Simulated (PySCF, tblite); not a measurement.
# C₂H₁₂OP₂Si₂: geometry, infrared bands and NMR shifts

What infrared bands and NMR shifts should C₂H₁₂OP₂Si₂ (`CO[SiH2]P[Si@H](C)P`) show?

Computed with tblite 0.8.0 and PySCF 2.14.0, with density-fitted response routines of our own, on a single molecule in the gas phase. Atoms are numbered from 0 throughout.

## Step 1: The molecule as given

19 atoms, charge 0, multiplicity 1; geometry from: force field or distance geometry start.

Bonds of the start (Å): C0–O1 1.43, O1–Si2 1.65, Si2–P3 2.21, P3–Si4 2.22, Si4–C5 1.84, Si4–P6 2.23, C0–H7 1.10, C0–H8 1.09, C0–H9 1.09, Si2–H10 1.48, Si2–H11 1.47, P3–H12 1.41, Si4–H13 1.47, C5–H14 1.10, C5–H15 1.08, C5–H16 1.09, P6–H17 1.41, P6–H18 1.42.

## Step 2: Relaxing the molecule with GFN2-xTB

The job: settings as JSON, then the geometry in Å.

```
{"job": {"kind": "relax", "xc": "GFN2-xTB", "basis": "xTB"}, "charge": 0, "multiplicity": 1}
C      3.182900    -0.515500    -0.147400
O      2.066700    -0.174700     0.672500
Si     1.371400     1.307800     0.507500
P     -0.125100     1.190100    -1.121200
Si    -1.601000    -0.014700     0.015100
C     -1.130800    -1.788000     0.085100
P     -3.522100     0.173700    -1.103500
H      4.021900     0.174800     0.021900
H      2.896900    -0.521900    -1.204200
H      3.500000    -1.523300     0.122600
H      0.709800     1.718500     1.768000
H      2.388100     2.306000     0.133300
H     -0.722300     2.452300    -0.915500
H     -1.824800     0.569000     1.347900
H     -0.213400    -1.927800     0.670100
H     -0.956800    -2.206300    -0.896300
H     -1.907300    -2.383000     0.568100
H     -3.780800     1.520300    -0.789200
H     -4.363000    -0.348100    -0.082900
```

The run is started by

```bash
> OMP_NUM_THREADS=1 python probes_run.py task.json out
```

This one command runs all jobs of the session in turn.

Log:

```text
step      E/eV     max force
  0    -625.61233    1.644
  1    -625.70381    0.587
  2    -625.74731    0.391
  3    -625.76925    0.385
  4    -625.78729    0.320
  5    -625.80121    0.264
  6    -625.81036    0.240
  7    -625.81949    0.278
  8    -625.82864    0.271
  9    -625.83700    0.191
 10    -625.84326    0.190
 11    -625.84811    0.195
 12    -625.85259    0.142
 13    -625.85690    0.146
 14    -625.86085    0.147
 15    -625.86459    0.135
 16    -625.86849    0.178
 17    -625.87249    0.175
 18    -625.87609    0.128
 19    -625.87889    0.130
 20    -625.88130    0.127
 21    -625.88408    0.185
 22    -625.88719    0.193
 23    -625.88968    0.124
 24    -625.89119    0.082
 25    -625.89236    0.077
 26    -625.89371    0.130
 27    -625.89539    0.143
 28    -625.89699    0.103
 29    -625.89812    0.102
 30    -625.89891    0.077
 31    -625.89965    0.095
 32    -625.90040    0.088
 33    -625.90108    0.066
 34    -625.90175    0.068
 35    -625.90251    0.071
 36    -625.90329    0.087
 37    -625.90388    0.063
 38    -625.90425    0.042
 39    -625.90458    0.046
 40    -625.90512    0.097
 41    -625.90611    0.145
 42    -625.90757    0.159
 43    -625.90908    0.106
 44    -625.91011    0.142
 45    -625.91114    0.068
 46    -625.91195    0.092
 47    -625.91320    0.092
 48    -625.91411    0.060
 49    -625.91502    0.070
 50    -625.91598    0.070
 51    -625.91721    0.108
 52    -625.91844    0.106
 53    -625.91938    0.065
 54    -625.91992    0.042
 55    -625.92022    0.044
 56    -625.92042    0.044
 57    -625.92058    0.033
 58    -625.92073    0.027
 59    -625.92091    0.035
 60    -625.92111    0.045
 61    -625.92143    0.050
 62    -625.92177    0.040
 63    -625.92208    0.040
 64    -625.92233    0.047
 65    -625.92258    0.051
 66    -625.92286    0.046
 67    -625.92313    0.032
 68    -625.92335    0.035
 69    -625.92356    0.048
 70    -625.92378    0.060
 71    -625.92400    0.049
 72    -625.92417    0.028
 73    -625.92430    0.031
 74    -625.92444    0.032
 75    -625.92458    0.038
 76    -625.92469    0.025
 77    -625.92474    0.017
 78    -625.92478    0.016
 79    -625.92483    0.022
 80    -625.92492    0.029
 81    -625.92506    0.032
 82    -625.92520    0.027
 83    -625.92534    0.028
 84    -625.92550    0.030
 85    -625.92571    0.046
 86    -625.92597    0.056
 87    -625.92619    0.042
 88    -625.92635    0.031
 89    -625.92650    0.036
 90    -625.92677    0.053
 91    -625.92727    0.080
 92    -625.92785    0.074
 93    -625.92832    0.048
 94    -625.92860    0.039
 95    -625.92884    0.060
 96    -625.92918    0.086
 97    -625.92972    0.093
 98    -625.93026    0.060
 99    -625.93057    0.035
100    -625.93072    0.034
101    -625.93081    0.034
102    -625.93094    0.038
103    -625.93111    0.029
104    -625.93136    0.026
105    -625.93148    0.022
106    -625.93158    0.018
107    -625.93166    0.019
108    -625.93174    0.019
109    -625.93184    0.022
110    -625.93196    0.026
111    -625.93209    0.024
112    -625.93221    0.026
113    -625.93236    0.030
114    -625.93254    0.029
115    -625.93273    0.029
116    -625.93286    0.029
117    -625.93295    0.023
118    -625.93303    0.024
119    -625.93314    0.026
120    -625.93326    0.028
121    -625.93337    0.023
122    -625.93344    0.017
123    -625.93351    0.018
124    -625.93358    0.019
125    -625.93365    0.021
126    -625.93371    0.022
127    -625.93375    0.017
128    -625.93379    0.016
129    -625.93382    0.016
130    -625.93386    0.013
131    -625.93389    0.014
132    -625.93392    0.013
133    -625.93394    0.014
134    -625.93397    0.016
135    -625.93401    0.017
136    -625.93405    0.017
137    -625.93409    0.016
138    -625.93415    0.019
139    -625.93422    0.020
140    -625.93430    0.018
141    -625.93438    0.018
142    -625.93446    0.018
143    -625.93455    0.018
144    -625.93464    0.020
145    -625.93471    0.018
146    -625.93477    0.016
147    -625.93485    0.019
148    -625.93493    0.018
149    -625.93500    0.018
150    -625.93506    0.023
151    -625.93512    0.025
152    -625.93519    0.028
153    -625.93527    0.024
154    -625.93533    0.014
155    -625.93535    0.011
156    -625.93536    0.011
157    -625.93538    0.009
```

Relaxation path: (not every step is listed)

| step | energy from step 0 (eV) | largest force (eV/Å) |
| --- | --- | --- |
| 0 | 0.0000 | 1.6436 |
| 1 | -0.0915 | 0.5868 |
| 2 | -0.1350 | 0.3910 |
| 3 | -0.1569 | 0.3847 |
| 4 | -0.1750 | 0.3203 |
| 5 | -0.1889 | 0.2643 |
| 6 | -0.1980 | 0.2395 |
| 7 | -0.2072 | 0.2780 |
| 8 | -0.2163 | 0.2713 |
| 22 | -0.2749 | 0.1926 |
| 36 | -0.2910 | 0.0871 |
| 50 | -0.3036 | 0.0705 |
| 64 | -0.3100 | 0.0468 |
| 78 | -0.3125 | 0.0157 |
| 92 | -0.3155 | 0.0738 |
| 106 | -0.3193 | 0.0184 |
| 120 | -0.3209 | 0.0284 |
| 134 | -0.3216 | 0.0164 |
| 148 | -0.3226 | 0.0176 |
| 152 | -0.3229 | 0.0277 |
| 153 | -0.3229 | 0.0241 |
| 154 | -0.3230 | 0.0136 |
| 155 | -0.3230 | 0.0110 |
| 156 | -0.3230 | 0.0110 |
| 157 | -0.3230 | 0.0086 |

Distances of close pairs at the start and the end, largest changes first:

| bond | before (Å) | after (Å) | change (Å) |
| --- | --- | --- | --- |
| Si4–C5 | 1.836 | 1.904 | +0.068 |
| P6–H18 | 1.422 | 1.382 | -0.039 |
| P3–H12 | 1.411 | 1.379 | -0.032 |
| C0–O1 | 1.426 | 1.397 | -0.030 |
| P3–Si4 | 2.218 | 2.246 | +0.028 |
| O1–Si2 | 1.646 | 1.620 | -0.026 |
| Si2–H10 | 1.482 | 1.456 | -0.026 |
| P6–H17 | 1.407 | 1.383 | -0.024 |

The end geometry stands in the next job.

## Step 3: Harmonic vibrations with GFN2-xTB

The job: settings as JSON, then the geometry in Å.

```
{"job": {"kind": "ir", "xc": "GFN2-xTB", "basis": "xTB"}, "charge": 0, "multiplicity": 1}
C      2.768614    -0.673121    -0.228926
O      2.250810     0.123160     0.794830
Si     1.466286     1.533283     0.652370
P     -0.024780     1.336042    -1.003767
Si    -1.558970     0.067586     0.036459
C     -0.874728    -1.706061     0.141388
P     -3.377843     0.007035    -1.294420
H      3.741916    -0.293510    -0.548642
H      2.094746    -0.687986    -1.090809
H      2.887827    -1.687019     0.156066
H      0.963270     1.639462     2.014603
H      2.347080     2.641618     0.269484
H     -0.651757     2.542403    -0.772259
H     -1.880169     0.533057     1.404817
H      0.015295    -1.738952     0.761397
H     -0.608895    -2.068461    -0.848402
H     -1.605427    -2.391354     0.559681
H     -3.751490     1.315089    -1.045251
H     -4.211589    -0.483019    -0.306859
```

Log:

```text
mode    cm-1     km/mol
  1      20.5      0.57
  2      48.5      0.54
  3      73.4      2.18
  4      94.9      3.35
  5      95.4      5.16
  6     106.2      1.83
  7     124.9      0.21
  8     134.9      0.94
  9     143.9      3.97
 10     160.9      8.17
 11     178.9      7.77
 12     291.8     13.63
 13     414.3      3.93
 14     469.9     19.30
 15     486.8     24.77
 16     502.9    169.44
 17     568.3    201.98
 18     585.5    139.42
 19     608.1     59.29
 20     633.2     48.22
 21     670.7      0.40
 22     689.9     60.03
 23     702.1    155.32
 24     726.8     47.93
 25     753.9    173.62
 26     764.7    171.09
 27     797.5    181.75
 28     818.7    143.22
 29     822.9    147.66
 30    1128.1     33.76
 31    1133.8     43.87
 32    1144.2     16.37
 33    1158.2    113.61
 34    1356.2     13.39
 35    1415.7      1.99
 36    1469.6      1.16
 37    1474.2      0.75
 38    1481.1      1.18
 39    1484.0      3.50
 40    2079.9    215.99
 41    2209.5    236.35
 42    2302.1    120.61
 43    2306.8    172.17
 44    2342.1    108.42
 45    2389.5    153.60
 46    2936.4     37.42
 47    2959.6     33.39
 48    2985.9     22.46
 49    3028.2     15.74
 50    3042.4     15.64
 51    3049.9     18.71
```

The strongest bands and the atoms that carry them (share of the mass-weighted mode):

| cm⁻¹ | km/mol | atoms |
| --- | --- | --- |
| 503 | 169.4 | Si4 28 %, P3 23 %, H10 18 %, H11 10 % |
| 568 | 202.0 | H13 71 %, H12 14 % |
| 754 | 173.6 | H11 21 %, H10 19 %, Si4 15 %, C5 13 % |
| 765 | 171.1 | H12 17 %, H11 16 %, Si4 15 %, H10 12 % |
| 798 | 181.8 | Si2 33 %, H10 21 %, O1 15 %, H11 10 % |
| 2080 | 216.0 | H13 97 % |
| 2210 | 236.3 | H11 97 % |
| 2307 | 172.2 | H10 94 % |

## Step 4: Nuclear shieldings: PBE0/pcSseg-1

The job, as its differences from that of step 3:

```diff
@@ -1,2 +1,2 @@
-{"job": {"kind": "ir", "xc": "GFN2-xTB", "basis": "xTB"}, "charge": 0, "multiplicity": 1}
+{"job": {"kind": "nmr", "xc": "PBE0", "basis": "pcSseg-1"}, "charge": 0, "multiplicity": 1}
 C      2.768614    -0.673121    -0.228926
```

Method: GIAO PBE0/pcSseg-1 NMR shielding, non-relativistic, gas phase.

Log:

```text
coarse grid: 17200 points
cycle   1  E = -1419.4945010696  dE =  4.535e-01  |g| = 7.060e-01  |ddm| = 3.836e+00
cycle   2  E = -1419.3566493783  dE =  1.379e-01  |g| = 1.101e+00  |ddm| = 1.611e+00
cycle   3  E = -1419.5905798378  dE = -2.339e-01  |g| = 1.051e-01  |ddm| = 1.124e+00
cycle   4  E = -1419.5925241244  dE = -1.944e-03  |g| = 4.236e-02  |ddm| = 1.371e-01
cycle   5  E = -1419.5929691200  dE = -4.450e-04  |g| = 6.482e-03  |ddm| = 4.949e-02
cycle   6  E = -1419.5929796916  dE = -1.057e-05  |g| = 1.862e-03  |ddm| = 9.857e-03
cycle   7  E = -1419.5929805518  dE = -8.602e-07  |g| = 3.868e-04  |ddm| = 2.914e-03
final grid: 145792 points
cycle   8  E = -1419.6431728172  dE = -2.836e-05  |g| = 9.664e-03  |ddm| = 2.720e-02
cycle   9  E = -1419.6431575150  dE =  1.530e-05  |g| = 1.329e-02  |ddm| = 1.541e-02
cycle  10  E = -1419.6431907615  dE = -3.325e-05  |g| = 1.219e-03  |ddm| = 9.417e-03
cycle  11  E = -1419.6431910625  dE = -3.010e-07  |g| = 1.716e-04  |ddm| = 1.217e-03
cycle  12  E = -1419.6431910694  dE = -6.995e-09  |g| = 5.685e-05  |ddm| = 2.731e-04
cycle  13  E = -1419.6431910704  dE = -9.145e-10  |g| = 1.609e-05  |ddm| = 8.523e-05
converged SCF energy = -1419.6431910704

GIAO shielding tensors (ppm)
atom      isotropic    diamagn.    paramagn.     s11        s22        s33       span
  0 C      133.267     245.531    -112.264    106.531    112.169    181.101     74.569
  1 O      336.722     397.924     -61.202    264.881    361.807    383.478    118.597
  2 Si     355.731     880.848    -525.117    290.206    346.217    430.771    140.565
  3 P      625.119     971.630    -346.511    539.957    628.315    707.084    167.127
  4 Si     365.395     881.811    -516.416    347.652    360.253    388.281     40.629
  5 C      188.251     255.950     -67.699    185.384    186.526    192.842      7.458
  6 P      602.712     967.192    -364.479    538.158    611.645    658.335    120.177
  7 H       28.066      27.662       0.404     23.775     25.432     34.990     11.216
  8 H       28.011      32.031      -4.020     23.375     28.579     32.078      8.703
  9 H       27.912      29.360      -1.449     24.466     25.195     34.074      9.608
 10 H       26.287      30.692      -4.406     22.600     24.993     31.267      8.666
 11 H       26.057      29.297      -3.240     21.760     24.328     32.083     10.324
 12 H       31.763      32.607      -0.844     25.189     29.016     41.083     15.894
 13 H       26.246      31.259      -5.013     22.684     24.949     31.105      8.421
 14 H       31.083      34.447      -3.363     25.131     30.040     38.079     12.948
 15 H       31.416      32.656      -1.240     28.189     28.781     37.278      9.088
 16 H       31.315      30.904       0.410     25.963     28.637     39.343     13.381
 17 H       30.601      30.213       0.389     24.860     28.496     38.448     13.588
 18 H       30.434      29.814       0.620     24.789     27.304     39.208     14.419
```

Wall time 68 s (1 thread of Arm Neoverse N1, shared host); peak memory 0.95 GiB.

Shifts follow as δ = σ(reference) − σ, with reference shieldings (ppm) from runs at the same level and on the same kind of geometry: ¹H TMS 31.72, ¹³C TMS 186.9, ²⁹Si TMS 349.2, ¹⁷O H2O 336.1, ³¹P H3PO4 318.4. The references are single molecules in the gas phase, so shifts against H2O, NH3, PH3, H3PO4 or CFCl3 are not on the usual liquid scales and can be off by tens of ppm. Atoms listed in one row are averaged.

| atoms | environment | σ (ppm) | δ (ppm) | δ scaled to CDCl3 |
| --- | --- | --- | --- | --- |
| C0 | methyl carbon bonded to O | 133.3 | 53.7 | 50.5 |
| C5 | methyl carbon bonded to Si | 188.3 | -1.3 | -3.2 |
| H11 | hydrogen on a silicon bonded to O, P | 26.06 | 5.66 | – |
| H13 | hydrogen on a silicon bonded to C, 2 P | 26.25 | 5.47 | – |
| H10 | hydrogen on a silicon bonded to O, P | 26.29 | 5.43 | – |
| H7, H8, H9 | hydrogen on a methyl carbon bonded to O | 28.00 | 3.72 | 3.61 |
| H17, H18 | hydrogen on a phosphorus bonded to Si | 30.52 | 1.20 | – |
| H14, H15, H16 | hydrogen on a methyl carbon bonded to Si | 31.27 | 0.45 | 0.53 |
| H12 | hydrogen on a phosphorus bonded to 2 Si | 31.76 | -0.05 | – |
| O1 | oxygen bonded to C, Si | 336.7 | -0.6 | – |
| Si2 | silicon bonded to O, P, 2 H | 355.7 | -6.6 | – |
| Si4 | silicon bonded to C, 2 P, H | 365.4 | -16.2 | – |
| P6 | phosphorus bonded to Si, 2 H | 602.7 | -284.3 | – |
| P3 | phosphorus bonded to 2 Si, H | 625.1 | -306.7 | – |

The scaled column applies a straight-line fit of computed shieldings to shifts measured in CDCl3 (root-mean-square error 0.16 ppm for H, 1.9 ppm for C).

The run also stored atomic charges by several schemes (e):

| atoms | Mulliken | IAO | Hirshfeld | ESP fit |
| --- | --- | --- | --- | --- |
| C0 | -0.03 | -0.20 | -0.03 | -0.22 |
| O1 | -0.64 | -0.64 | -0.23 | -0.30 |
| Si2 | 0.72 | 0.84 | 0.34 | 0.43 |
| P3 | -0.42 | -0.27 | -0.08 | -0.42 |
| Si4 | 0.35 | 0.56 | 0.26 | 0.54 |
| C5 | -0.61 | -0.70 | -0.21 | -0.37 |
| P6 | -0.18 | -0.10 | -0.03 | -0.37 |

Mayer bond orders: C0–O1 0.89, O1–Si2 0.98, Si2–P3 0.92, P3–Si4 0.96, Si4–C5 0.96, Si4–P6 1.01.

## Step 5: Results

| quantity | value |
| --- | --- |
| strongest single infrared mode (GFN2-xTB) | 2210 cm⁻¹, 236 km/mol |
| zero-point energy (GFN2-xTB) | 82.0 kcal/mol |
| ¹³C shifts against TMS (PBE0/pcSseg-1) | 53.7, -1.3 ppm |
| ¹H shifts against TMS (PBE0/pcSseg-1, means over atoms taken as alike) | 5.66, 5.47, 5.43, 3.72, 1.20, 0.45, -0.05 ppm |
| ¹⁷O shifts against H2O (PBE0/pcSseg-1) | -0.6 ppm |
| ²⁹Si shifts against TMS (PBE0/pcSseg-1) | -6.6, -16.2 ppm |
| ³¹P shifts against H3PO4 (PBE0/pcSseg-1) | -284.3, -306.7 ppm |

**Reading.** Over 157 steps the energy fell by 0.323 eV; of the close pairs, Si4–C5 changed most, 1.836 to 1.904 Å. No mode is imaginary among the 51: a minimum at this level. The strongest single mode, at 2210 cm⁻¹, moves mainly H11. Unscaled tight-binding wavenumbers are off by several per cent, some by more. Its intensities can rank the bands wrongly. At PBE0/pcSseg-1: The largest span, 167 ppm, is at P3, where the paramagnetic term is -347 ppm.
